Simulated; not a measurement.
# Cu2Sn: from a guess to a relaxed structure, part 2 of 3

Aim: relax a trial structure of Cu2Sn and see where it ends.

DFT PBE, scalar-relativistic, plane waves, PAW. The steps go on from the part before.

## (3) Rough relaxation on the coarse mesh

File input.yaml:

```yaml
crystal:
  lattice:
    - [3.697648, 0.0, 0.0]
    - [-1.848824, 3.2022571, 0.0]
    - [0.0, 0.0, 9.05735084]
  atoms:
    - { symbol: Cu, position: [0.33333333, 0.66666667, 0.54166667] }
    - { symbol: Cu, position: [0.66666667, 0.33333333, 0.20833333] }
    - { symbol: Cu, position: [0.33333333, 0.66666667, 0.79166667] }
    - { symbol: Cu, position: [0.66666667, 0.33333333, 0.45833333] }
    - { symbol: Sn, position: [0.0, 0.0, 0.875] }
    - { symbol: Sn, position: [0.0, 0.0, 0.125] }
basis:
  ecutwfc: 420
kpoints:
  mp_grid: { grid: [6, 6, 2] }
hamiltonian:
  xc: pbe
scf:
  occupations: { method: gaussian, width: 0.1 }
  lower_state_search: "off"
output:
  forces: true
  stress: true
  eigenvalues: true
relax:
  adjacent_minimum: "off"
  f_tol: 0.04
  max_steps: 70
  cell: { stress_tol: 0.4 }
```

The run is started by

```sh
$ dft run input.yaml --threads 1 --pin off --max-ram 2560MiB --backend cpu --events-out ev --progress --plain --runs-dir out
```

The log of the run:

```text
Warning: RAYON_NUM_THREADS=1 ignored (pool sized by the plan → 1); use --threads N
Engine: dft, x86_64-unknown-linux-gnu
Pseudopotentials: kind: paw
Pseudopotential: Cu, paw, valence charge 19, recommended cutoff 420 eV (normal), Cu.paw
Pseudopotential: Sn, paw, valence charge 14, recommended cutoff 420 eV (normal), Sn.paw
Functional definition: PBE
  parameter kappa = 0.804
  parameter beta = 0.06672455060314922
  exchange = pbe_x(kappa = kappa, mu = beta*pi^2/3)
  correlation = pbe_c(beta = beta)
Crystal: 6 atoms, lattice volume = 107.246 Å³
Basis set: ecut = 420 eV, 2119 PW (Γ), exchange–correlation on 50×50×128 points (8 copies of the dense FFT grid, shifted against one another)
Bands: 63, of which v1, the nominal top of the filled ones, is band 52 counted from 1 (51 counted from 0)
Symmetry: 12 space group operations
Space group: P-3m1 (ITA 164), of the structure as read, at distance tolerance 4.8e-5 Å
k-points: 14 of 72
Non-local potential: Cu, projectors of the file, l = 0: 3, l = 1: 2, l = 2: 3, l = 3: 1
Non-local potential: Sn, projectors of the file, l = 0: 2, l = 1: 2, l = 2: 2, l = 3: 2
PAW form: soft (Blöchl's): semilocal exchange-correlation on the pseudo side does not see the compensation charge
PAW one-centre angular grid: Cu, 590 points (default); XC on 64 Gauss nodes
PAW one-centre angular grid: Sn, 590 points (default); XC on 64 Gauss nodes
Initial density: superposition of atomic densities (neutral atoms: chi_scale 0, normalization atom), corrected by the library's trained network
Initial wavefunctions: pseudopotential atomic-orbital guess
Functional: x = pbe(κ = 0.804, μ = 0.2195149727645171), c = pbe(β = 0.06672455060314922)
SCF iter   1: F=—  HF=-38540.690351 eV  |F-HF|=—  |Δ(HF+E_count)|=         —  Δρ=4.40e-3  dr2=1.16e-1  ethr=1.77e-3  ⟨swp⟩=7.0  Hψ=3620  notcnv=0  defer=17
preconditioner: auto → LDOS  [insulator: Δε(μ)=0.179 eV  Ē_g=13.761 eV  σ=0.100 eV  W_gap=0.62  n_scr=36 (ndim 8)  ℏωp=30.4 eV  f_vac=0.029  D(μ)=4.00/eV (n_scr^D=36)  ε∞_Penn≈5.9  β→1.0]
SCF iter   2: F=—  HF=-38540.683774 eV  |F-HF|=—  |Δ(HF+E_count)|=   6.58e-3  Δρ=3.60e-3  dr2=1.63e-2  ethr=1.12e-4  ⟨swp⟩=1.5  Hψ=1059  notcnv=0  defer=46
SCF iter   3: F=—  HF=-38540.682644 eV  |F-HF|=—  |Δ(HF+E_count)|=   1.13e-3  Δρ=3.15e-3  dr2=1.19e-2  ethr=1.56e-5  ⟨swp⟩=2.0  Hψ=1432  notcnv=0  defer=46
SCF iter   4: F=—  HF=-38540.680909 eV  |F-HF|=—  |Δ(HF+E_count)|=   1.73e-3  Δρ=1.34e-3  dr2=2.87e-3  ethr=1.14e-5  ⟨swp⟩=2.0  Hψ=1122  notcnv=0  defer=46
SCF iter   5: F=—  HF=-38540.680559 eV  |F-HF|=—  |Δ(HF+E_count)|=   3.50e-4  Δρ=2.48e-4  dr2=1.66e-4  ethr=2.76e-6  ⟨swp⟩=2.0  Hψ=1036  notcnv=0  defer=46
SCF iter   6: F=—  HF=-38540.680545 eV  |F-HF|=—  |Δ(HF+E_count)|=   1.44e-5  Δρ=1.31e-4  dr2=1.45e-5  ethr=1.60e-7  ⟨swp⟩=1.9  Hψ=938  notcnv=0  defer=46
SCF iter   7: F=—  HF=-38540.680580 eV  |F-HF|=—  |Δ(HF+E_count)|=   3.54e-5  Δρ=1.08e-4  dr2=1.01e-5  ethr=1.40e-8  ⟨swp⟩=2.0  Hψ=1500  notcnv=0  defer=46
SCF iter   8: F=—  HF=-38540.680579 eV  |F-HF|=—  |Δ(HF+E_count)|=   6.92e-7  Δρ=3.40e-5  dr2=9.82e-7  ethr=9.67e-9  ⟨swp⟩=1.9  Hψ=925  notcnv=0  defer=46
SCF iter   9: F=-38540.680580 eV  HF=-38540.680580 eV  |F-HF|=5.93e-8  |Δ(HF+E_count)|=   1.48e-7  Δρ=9.83e-6  dr2=8.97e-8  ethr=9.62e-11  ⟨swp⟩=9.9  Hψ=4471  notcnv=0
SCF 1 converged in 9 iterations: F = -38540.680580 eV  dr2 = 8.97e-8
relax step   1: F+E_penalty+E_count = -38540.68057956 eV  Δ(F+E_penalty+E_count) = +0.000e0 eV  max|allowed force component| = 6.171e0 eV/Å  Δτ_max = 0.0000 Å  P = +35.177 GPa  Ω = 107.246 Å³  (9 SCF iters, dr2 threshold 1.00e-7 eV, accepted)
Crystal: 6 atoms, lattice volume = 120.491 Å³
Basis set: ecut = 420 eV, 2323 PW (Γ), exchange–correlation on 50×50×128 points (8 copies of the dense FFT grid, shifted against one another)
Initial density: handed on by an earlier stage of this run
Initial wavefunctions: those handed on with the density
iter 1 solved again at ethr=8.47e-4 eV; its pass at ethr=3.10e-3 eV (dr2=8.81e-1 eV) is discarded
SCF iter   1: F=—  HF=-38544.063350 eV  |F-HF|=—  |Δ(HF+E_count)|=         —  Δρ=2.67e-2  dr2=8.63e-1  ethr=8.47e-4  ⟨swp⟩=1.8  Hψ=4562  notcnv=0
preconditioner: auto → LDOS  [metal: Δε(μ)=0.081 eV  Ē_g=13.177 eV  σ=0.100 eV  W_gap=0.43  n_scr=38 (ndim 8)  ℏωp=28.7 eV  f_vac=0.045  D(μ)=4.36/eV (n_scr^D=36)  β→1.0]
SCF iter   2: F=—  HF=-38544.089170 eV  |F-HF|=—  |Δ(HF+E_count)|=   2.58e-2  Δρ=3.76e-2  dr2=9.32e-1  ethr=8.30e-4  ⟨swp⟩=3.1  Hψ=1800  notcnv=0
SCF iter   3: F=—  HF=-38543.894595 eV  |F-HF|=—  |Δ(HF+E_count)|=   1.95e-1  Δρ=5.95e-3  dr2=1.09e-1  ethr=8.30e-4  ⟨swp⟩=2.0  Hψ=1405  notcnv=0  defer=77
SCF iter   4: F=—  HF=-38543.887376 eV  |F-HF|=—  |Δ(HF+E_count)|=   7.22e-3  Δρ=3.27e-3  dr2=3.08e-2  ethr=1.04e-4  ⟨swp⟩=1.0  Hψ=805  notcnv=0  defer=77
SCF iter   5: F=—  HF=-38543.884945 eV  |F-HF|=—  |Δ(HF+E_count)|=   2.43e-3  Δρ=9.61e-4  dr2=1.35e-3  ethr=2.97e-5  ⟨swp⟩=1.7  Hψ=852  notcnv=0  defer=77
SCF iter   6: F=—  HF=-38543.885040 eV  |F-HF|=—  |Δ(HF+E_count)|=   9.58e-5  Δρ=7.19e-4  dr2=5.19e-4  ethr=1.30e-6  ⟨swp⟩=2.0  Hψ=1298  notcnv=0  defer=77
SCF iter   7: F=—  HF=-38543.884971 eV  |F-HF|=—  |Δ(HF+E_count)|=   6.90e-5  Δρ=3.38e-4  dr2=8.21e-5  ethr=4.99e-7  ⟨swp⟩=2.0  Hψ=1173  notcnv=0  defer=77
SCF iter   8: F=—  HF=-38543.884982 eV  |F-HF|=—  |Δ(HF+E_count)|=   1.09e-5  Δρ=1.07e-4  dr2=7.73e-6  ethr=7.89e-8  ⟨swp⟩=2.0  Hψ=1198  notcnv=0  defer=77
SCF iter   9: F=-38543.884987 eV  HF=-38543.884987 eV  |F-HF|=8.84e-9  |Δ(HF+E_count)|=   5.15e-6  Δρ=1.74e-5  dr2=2.64e-7  ethr=5.77e-10  ⟨swp⟩=9.0  Hψ=5060  notcnv=0
SCF 2 converged in 9 iterations: F = -38543.884987 eV  dr2 = 2.64e-7
relax step   2: F+E_penalty+E_count = -38543.88498743 eV  Δ(F+E_penalty+E_count) = -3.204e0 eV  max|allowed force component| = 1.499e0 eV/Å  Δτ_max = 0.1391 Å  P = +14.711 GPa  Ω = 120.491 Å³  energy of the carried Pulay correction = -8.385e-3 eV  (9 SCF iters, dr2 threshold 6.00e-7 eV, accepted)
Crystal: 6 atoms, lattice volume = 133.411 Å³
Basis set: ecut = 420 eV, 2625 PW (Γ), exchange–correlation on 50×50×128 points (8 copies of the dense FFT grid, shifted against one another)
iter 1 solved again at ethr=6.49e-4 eV; its pass at ethr=3.10e-3 eV (dr2=6.75e-1 eV) is discarded
SCF iter   1: F=—  HF=-38545.084317 eV  |F-HF|=—  |Δ(HF+E_count)|=         —  Δρ=2.32e-2  dr2=6.62e-1  ethr=6.49e-4  ⟨swp⟩=1.6  Hψ=4879  notcnv=0
preconditioner: auto → LDOS  [insulator: Δε(μ)=0.108 eV  Ē_g=12.608 eV  σ=0.100 eV  W_gap=0.55  n_scr=38 (ndim 8)  ℏωp=27.3 eV  f_vac=0.074  D(μ)=3.35/eV (n_scr^D=24)  ε∞_Penn≈5.7  β→1.0]
SCF iter   2: F=—  HF=-38545.135001 eV  |F-HF|=—  |Δ(HF+E_count)|=   5.07e-2  Δρ=3.65e-2  dr2=9.88e-1  ethr=6.36e-4  ⟨swp⟩=3.0  Hψ=1841  notcnv=0
SCF iter   3: F=—  HF=-38544.941821 eV  |F-HF|=—  |Δ(HF+E_count)|=   1.93e-1  Δρ=2.53e-3  dr2=3.21e-2  ethr=6.36e-4  ⟨swp⟩=2.0  Hψ=1414  notcnv=0  defer=73
SCF iter   4: F=—  HF=-38544.940269 eV  |F-HF|=—  |Δ(HF+E_count)|=   1.55e-3  Δρ=1.69e-3  dr2=6.48e-3  ethr=3.09e-5  ⟨swp⟩=1.6  Hψ=821  notcnv=0  defer=73
SCF iter   5: F=—  HF=-38544.940138 eV  |F-HF|=—  |Δ(HF+E_count)|=   1.31e-4  Δρ=1.70e-3  dr2=2.31e-3  ethr=6.23e-6  ⟨swp⟩=2.0  Hψ=1123  notcnv=0  defer=73
SCF iter   6: F=—  HF=-38544.939723 eV  |F-HF|=—  |Δ(HF+E_count)|=   4.15e-4  Δρ=3.07e-4  dr2=1.15e-4  ethr=2.22e-6  ⟨swp⟩=2.0  Hψ=1129  notcnv=0  defer=73
SCF iter   7: F=—  HF=-38544.939665 eV  |F-HF|=—  |Δ(HF+E_count)|=   5.75e-5  Δρ=1.62e-4  dr2=2.76e-5  ethr=1.10e-7  ⟨swp⟩=2.0  Hψ=1178  notcnv=0  defer=73
SCF iter   8: F=—  HF=-38544.939668 eV  |F-HF|=—  |Δ(HF+E_count)|=   2.19e-6  Δρ=2.80e-5  dr2=7.01e-7  ethr=2.66e-8  ⟨swp⟩=2.0  Hψ=1256  notcnv=0  defer=73
SCF iter   9: F=-38544.939668 eV  HF=-38544.939668 eV  |F-HF|=1.31e-7  |Δ(HF+E_count)|=   4.74e-7  Δρ=1.16e-5  dr2=1.48e-7  ethr=5.77e-10  ⟨swp⟩=10.1  Hψ=4429  notcnv=0
SCF 3 converged in 9 iterations: F = -38544.939668 eV  dr2 = 1.48e-7
relax step   3: F+E_penalty+E_count = -38544.93966785 eV  Δ(F+E_penalty+E_count) = -1.055e0 eV  max|allowed force component| = 6.622e-1 eV/Å  Δτ_max = 0.1170 Å  P = +4.006 GPa  Ω = 133.411 Å³  energy of the carried Pulay correction = -1.568e-2 eV  (9 SCF iters, dr2 threshold 6.00e-7 eV, accepted)
[... from here on, the SCF cycles and remarks between the steps are left out ...]
relax step   4: F+E_penalty+E_count = -38545.44515806 eV  Δ(F+E_penalty+E_count) = -5.055e-1 eV  max|allowed force component| = 7.978e-1 eV/Å  Δτ_max = 0.2000 Å  P = +0.430 GPa  Ω = 136.079 Å³  energy of the carried Pulay correction = -1.709e-2 eV  (9 SCF iters, dr2 threshold 6.00e-7 eV, accepted)
relax step   5: F+E_penalty+E_count = -38545.99907634 eV  Δ(F+E_penalty+E_count) = -5.539e-1 eV  max|allowed force component| = 1.364e0 eV/Å  Δτ_max = 0.2000 Å  P = -1.201 GPa  Ω = 134.051 Å³  energy of the carried Pulay correction = -1.602e-2 eV  (8 SCF iters, dr2 threshold 6.00e-7 eV, accepted)
relax step   6: F+E_penalty+E_count = -38546.68692025 eV  Δ(F+E_penalty+E_count) = -6.878e-1 eV  max|allowed force component| = 1.446e0 eV/Å  Δτ_max = 0.1948 Å  P = -2.992 GPa  Ω = 131.329 Å³  energy of the carried Pulay correction = -1.456e-2 eV  (8 SCF iters, dr2 threshold 6.00e-7 eV, accepted)
relax step   7: F+E_penalty+E_count = -38547.41213998 eV  Δ(F+E_penalty+E_count) = -7.252e-1 eV  max|allowed force component| = 7.772e-1 eV/Å  Δτ_max = 0.2000 Å  P = -1.652 GPa  Ω = 122.114 Å³  energy of the carried Pulay correction = -9.346e-3 eV  (9 SCF iters, dr2 threshold 6.00e-7 eV, accepted)
relax step   8: F+E_penalty+E_count = -38547.31187295 eV  Δ(F+E_penalty+E_count) = +1.003e-1 eV  max|allowed force component| = 5.827e-1 eV/Å  Δτ_max = 0.1290 Å  P = +4.986 GPa  Ω = 111.023 Å³  energy of the carried Pulay correction = -2.494e-3 eV  (9 SCF iters, dr2 threshold 6.00e-7 eV, rejected (line search))
relax step   9: F+E_penalty+E_count = -38547.52338567 eV  Δ(F+E_penalty+E_count) = -1.112e-1 eV  max|allowed force component| = 5.600e-2 eV/Å  Δτ_max = 0.0971 Å  P = -0.451 GPa  Ω = 118.083 Å³  energy of the carried Pulay correction = -6.933e-3 eV  (11 SCF iters, accepted)
relax step  10: F+E_penalty+E_count = -38547.52702285 eV  Δ(F+E_penalty+E_count) = -3.637e-3 eV  max|allowed force component| = 1.874e-2 eV/Å  Δτ_max = 0.0116 Å  P = +0.162 GPa  Ω = 117.404 Å³  energy of the carried Pulay correction = -6.518e-3 eV  (7 SCF iters, dr2 threshold 6.00e-7 eV, accepted)
Basis set: ecut = 420 eV, 2313 PW (Γ), exchange–correlation on 54×54×144 points (8 copies of the dense FFT grid, shifted against one another)
Initial wavefunctions: pseudopotential atomic-orbital guess (no wavefunctions were taken with the density)
iter 1 solved again at ethr=1.88e-7 eV; its pass at ethr=3.10e-3 eV (dr2=1.96e-4 eV) is discarded
SCF iter   1: F=—  HF=-38547.517431 eV  |F-HF|=—  |Δ(HF+E_count)|=         —  Δρ=1.28e-3  dr2=6.09e-5  ethr=1.88e-7  ⟨swp⟩=3.1  Hψ=5505  notcnv=0
preconditioner: auto → LDOS  [insulator: Δε(μ)=0.126 eV  Ē_g=12.831 eV  σ=0.100 eV  W_gap=0.63  n_scr=38 (ndim 8)  ℏωp=29.1 eV  f_vac=0.055  D(μ)=2.11/eV (n_scr^D=4)  ε∞_Penn≈6.1  β→1.0]
SCF iter   2: F=—  HF=-38547.531500 eV  |F-HF|=—  |Δ(HF+E_count)|=   1.41e-2  Δρ=1.12e-4  dr2=2.17e-5  ethr=5.86e-8  ⟨swp⟩=2.0  Hψ=1239  notcnv=0
SCF iter   3: F=—  HF=-38547.531497 eV  |F-HF|=—  |Δ(HF+E_count)|=   3.30e-6  Δρ=1.53e-4  dr2=1.54e-5  ethr=2.08e-8  ⟨swp⟩=2.0  Hψ=1241  notcnv=0
SCF iter   4: F=—  HF=-38547.531468 eV  |F-HF|=—  |Δ(HF+E_count)|=   2.90e-5  Δρ=2.94e-5  dr2=8.90e-7  ethr=1.48e-8  ⟨swp⟩=2.0  Hψ=1243  notcnv=0
SCF iter   5: F=—  HF=-38547.531498 eV  |F-HF|=—  |Δ(HF+E_count)|=   3.00e-5  Δρ=1.02e-5  dr2=2.95e-7  ethr=8.56e-10  ⟨swp⟩=2.0  Hψ=1328  notcnv=0
SCF iter   6: F=—  HF=-38547.531498 eV  |F-HF|=—  |Δ(HF+E_count)|=   5.89e-9  Δρ=4.34e-6  dr2=2.77e-8  ethr=2.83e-10  ⟨swp⟩=2.1  Hψ=1211  notcnv=0
SCF iter   7: F=—  HF=-38547.531498 eV  |F-HF|=—  |Δ(HF+E_count)|=   2.75e-9  Δρ=3.33e-6  dr2=9.23e-9  ethr=2.66e-11  ⟨swp⟩=2.0  Hψ=1241  notcnv=0
SCF iter   8: F=-38547.531498 eV  HF=-38547.531498 eV  |F-HF|=2.69e-10  |Δ(HF+E_count)|=  9.24e-10  Δρ=7.95e-7  dr2=6.56e-10  ethr=3.69e-12  ⟨swp⟩=4.4  Hψ=2892  notcnv=0
SCF 11 converged in 8 iterations: F = -38547.531498 eV  dr2 = 6.56e-10
relax step  11: F+E_penalty+E_count = -38547.53149776 eV  Δ(F+E_penalty+E_count) = -4.475e-3 eV  max|allowed force component| = 1.807e-2 eV/Å  Δτ_max = 0.0000 Å  P = +0.129 GPa  Ω = 117.404 Å³  stress off target by 1.67e-1 GPa  SCF on the basis re-selected at this cell (its energy is not comparable with the rows above)  (8 SCF iters)
basis re-selected at this cell: Δ(F+E_penalty+E_count) = -4.475e-3 eV, ΔP = -0.033 GPa vs the last step (what re-selecting the basis moved, of the pressure what is left beyond the Pulay correction that the steps carried, after the strain that the cell walked since its last selection, with what the two solves' SCF thresholds leave and, on support functions, any second-order correction that the steps lacked; it is no measure of the basis error at this ecutwfc). The dense FFT grid was sized anew with the basis: this SCF ran on 27×27×72 points, the steps before it on 25×25×64, so part of this shift can come from that change (see relax.cell in the input reference). This SCF's stress stands 1.67e-1 GPa from its target on what of the cell is left free (relax.cell.stress_tol is 4.00e-1 GPa) and its largest allowed force component is 1.81e-2 eV/Å (relax.f_tol is 4.00e-2 eV/Å): within both
SCF converged after 8 iterations
Free energy (F): -38547.531498 eV
Harris-Foulkes:  -38547.531498 eV  (|F-HF|=2.69e-10)
Internal energy: -38547.520902 eV  (E = F + TS)
E sigma→0 (E₀):  -38547.526200 eV
Entropy (-TS):   -0.010596 eV (-1.766 meV/atom)
Fermi energy:    11.054229 eV
--- Per-component energies (eV) ---
  E_band       = -2012.635794
  E_kinetic    = 1571.004728
  E_local      = -28536.003882  (includes V_loc(G=0)·N_el)
  E_nonlocal   = 1496.605045
  E_hartree    = 13314.176081
  E_xc         = -1120.406424
  E_vxc        = -650.270526  (∫ρ·V_xc dr)
  E_paw        = -14926.379853  (= ΣΔE_a)
  E_vpaw       = -2522.328514  (= ΣTr[D̂ρ^β])
  E_aug_tail   = 0.001152  (compensation charges beyond the density's cutoff)
  E_ewald      = -10346.517750
  E_smearing   = -0.010596  (= −TS)
  E_closure    = 0.000000  (closes the sum)
  Σ components = -38547.531498   (vs F -38547.531498, Δ=0.00e0)
--- Forces (eV/Å), atoms counted from 1 ---
  atom   1  Cu     0.00000000    -0.00000000    -0.01806826
  atom   2  Cu    -0.00000000    -0.00000000     0.00714083
  atom   3  Cu     0.00000000     0.00000000    -0.00714083
  atom   4  Cu    -0.00000000     0.00000000     0.01806826
  atom   5  Sn    -0.00000000    -0.00000000    -0.00610457
  atom   6  Sn    -0.00000000     0.00000000     0.00610457
  max |Σ_I F_I| component: 2.31e-18 eV/Å
--- Stress (GPa, compression-positive) ---
        0.110386       0.000000      -0.000000
        0.000000       0.110386       0.000000
       -0.000000       0.000000       0.166779
  P = ⅓ Tr σ = 0.1292 GPa (1.292 kbar)
--- Band table (eV; the first three rows and the last of 14) ---
  k-point 0: bands = ["-101.7149", "-101.7149", "-101.1188", "-101.1110", "-59.0939", "-59.0925", "-59.0845", "-59.0845", "-59.0842", "-59.0842", "-58.5351", "-58.5149", "-58.4885", "-58.4885", "-58.4595", "-58.4595", "-10.3414", "-10.2875", "-10.2875", "-10.2874", "-10.2874", "-10.2546", "-10.2546", "-10.1967", "-10.1967", "-10.1484", "1.2970", "2.3598", "4.5401", "7.3092", "7.3657", "7.3657", "7.4083", "7.5201", "7.5201", "7.6565", "7.6565", "7.7316", "7.8376", "7.8376", "8.7445", "8.7658", "8.7658", "8.8432", "8.8432", "9.3519", "9.3519", "9.5882", "9.5882", "9.9337", "10.3817", "14.9326", "14.9326", "15.9326", "15.9326", "16.6646", "17.5260", "17.5260", "18.1805", "18.6990", "18.9962", "18.9962", "19.3696"]
  k-point 1: bands = ["-101.7149", "-101.7149", "-101.1188", "-101.1110", "-59.0939", "-59.0925", "-59.0845", "-59.0845", "-59.0842", "-59.0842", "-58.5351", "-58.5148", "-58.4885", "-58.4885", "-58.4595", "-58.4595", "-10.3413", "-10.2876", "-10.2876", "-10.2874", "-10.2874", "-10.2546", "-10.2546", "-10.1967", "-10.1967", "-10.1485", "1.4249", "2.0493", "5.4847", "6.1464", "7.3143", "7.3699", "7.3699", "7.5193", "7.5193", "7.6492", "7.6492", "7.7723", "7.8398", "7.8398", "8.7660", "8.7660", "8.8473", "8.8473", "9.0312", "9.1189", "9.3488", "9.3488", "9.5888", "9.5888", "13.2566", "13.3697", "14.9052", "14.9052", "16.0200", "16.0200", "17.4081", "17.4081", "18.3010", "18.8994", "18.8994", "19.0002", "19.9136"]
  k-point 2: bands = ["-101.7149", "-101.7149", "-101.1183", "-101.1115", "-59.0939", "-59.0927", "-59.0846", "-59.0846", "-59.0843", "-59.0843", "-58.5344", "-58.5177", "-58.4892", "-58.4854", "-58.4603", "-58.4588", "-10.3353", "-10.2907", "-10.2883", "-10.2807", "-10.2747", "-10.2594", "-10.2499", "-10.2018", "-10.1973", "-10.1400", "1.6666", "2.7294", "4.8865", "7.2259", "7.3184", "7.3994", "7.4091", "7.5439", "7.5920", "7.6832", "7.6931", "7.7825", "7.9651", "8.0399", "8.6812", "8.7075", "8.7573", "8.8479", "8.8511", "9.2677", "9.2951", "9.5083", "9.5399", "10.1397", "10.5188", "12.4496", "13.5244", "13.9405", "15.0724", "15.4174", "16.7672", "17.0850", "17.4910", "17.8709", "18.6171", "19.6942", "20.0140"]
  k-point 13: bands = ["-101.7148", "-101.7148", "-101.1149", "-101.1149", "-59.0938", "-59.0938", "-59.0853", "-59.0848", "-59.0845", "-59.0845", "-58.5286", "-58.5286", "-58.4923", "-58.4701", "-58.4701", "-58.4554", "-10.3115", "-10.2900", "-10.2900", "-10.2629", "-10.2629", "-10.2440", "-10.2440", "-10.2086", "-10.2086", "-10.1121", "4.0416", "5.0720", "6.7383", "6.7383", "7.3328", "7.3328", "7.4242", "7.4242", "7.6114", "7.7609", "7.8113", "8.0026", "8.0026", "8.1743", "8.3175", "8.5327", "8.5327", "8.7956", "8.9809", "8.9809", "9.0064", "9.2376", "9.2376", "9.4978", "9.6313", "9.6313", "11.1449", "11.5296", "11.5296", "12.0408", "13.3288", "13.3288", "17.0200", "18.5118", "18.5118", "18.6698", "20.1841"]
--- Relaxed structure (10 steps of the walk, 9 accepted, 1 SCFs on fresh bases) ---
  F+E_penalty+E_count = -38547.53149776 eV   max|allowed force component| = 1.807e-2 eV/Å   (the final SCF, on the basis selected at the relaxed cell)
  cell:  # Å, volume = 117.4035 Å³
    - [3.7581573401208668, -1.7487129373445703e-34, -3.1976465140015e-33]
    - [-1.8790786700604334, 3.2546597279636256, 9.018915735864295e-18]
    - [-8.322139978349568e-33, 2.5509345888369473e-17, 9.598437112755184]
  atoms:
    - { symbol: Cu, position: [0.3333333333333333, 0.6666666666666666, 0.43207191370364295] }
    - { symbol: Cu, position: [0.6666666666666666, 0.3333333333333333, 0.31098111348676494] }
    - { symbol: Cu, position: [0.3333333333333333, 0.6666666666666666, 0.6890188865132351] }
    - { symbol: Cu, position: [0.6666666666666666, 0.3333333333333333, 0.567928086296357] }
    - { symbol: Sn, position: [-1.6483395630402239e-18, -3.2966791260804497e-18, 0.8435049204291746] }
    - { symbol: Sn, position: [1.6483395630402268e-18, 3.2966791260804513e-18, 0.1564950795708254] }
```

It took 37 s on 1 thread of Intel Xeon 6975P-C (Granite Rapids), shared host; peak memory 0.49 GiB.

The steps of the relaxation:

| step | E - E(step 1) (eV/cell) | largest force component (eV/Å) | pressure (GPa) | volume (Å³) |
| --- | --- | --- | --- | --- |
| 1 | 0.0000 | 6.1706 | 35.18 | 107.25 |
| 2 | -3.2044 | 1.4994 | 14.71 | 120.49 |
| 3 | -4.2591 | 0.6622 | 4.01 | 133.41 |
| 4 | -4.7646 | 0.7978 | 0.43 | 136.08 |
| 5 | -5.3185 | 1.3644 | -1.20 | 134.05 |
| 6 | -6.0063 | 1.4458 | -2.99 | 131.33 |
| 7 | -6.7316 | 0.7772 | -1.65 | 122.11 |
| 8 | -6.6313 | 0.5827 | 4.99 | 111.02 |
| 9 | -6.8428 | 0.0560 | -0.45 | 118.08 |
| 10 | -6.8464 | 0.0187 | 0.16 | 117.40 |
| 11 | -6.8509 | 0.0181 | 0.13 | 117.40 |

Step 1 is the start. Step 11 repeats the geometry before it on a plane-wave basis chosen anew for that cell, so its energy need not be comparable with the rows above. Step 8 was tried and not accepted.

|  | before | after | change |
| --- | --- | --- | --- |
| a (Å) | 3.698 | 3.758 | +1.6 % |
| b (Å) | 3.698 | 3.758 | +1.6 % |
| c (Å) | 9.057 | 9.598 | +6.0 % |
| volume (Å³/atom) | 17.87 | 19.57 | +9.5 % |
| shortest distance (Å) | 2.264 | 2.461 | +8.7 % |
| space group (0.01 Å) | P-3m1 | P-3m1 | same |

Forces and stress were held to the start's 12 operations: a distortion of lower symmetry was not tested.

[end of part 2 of 3]
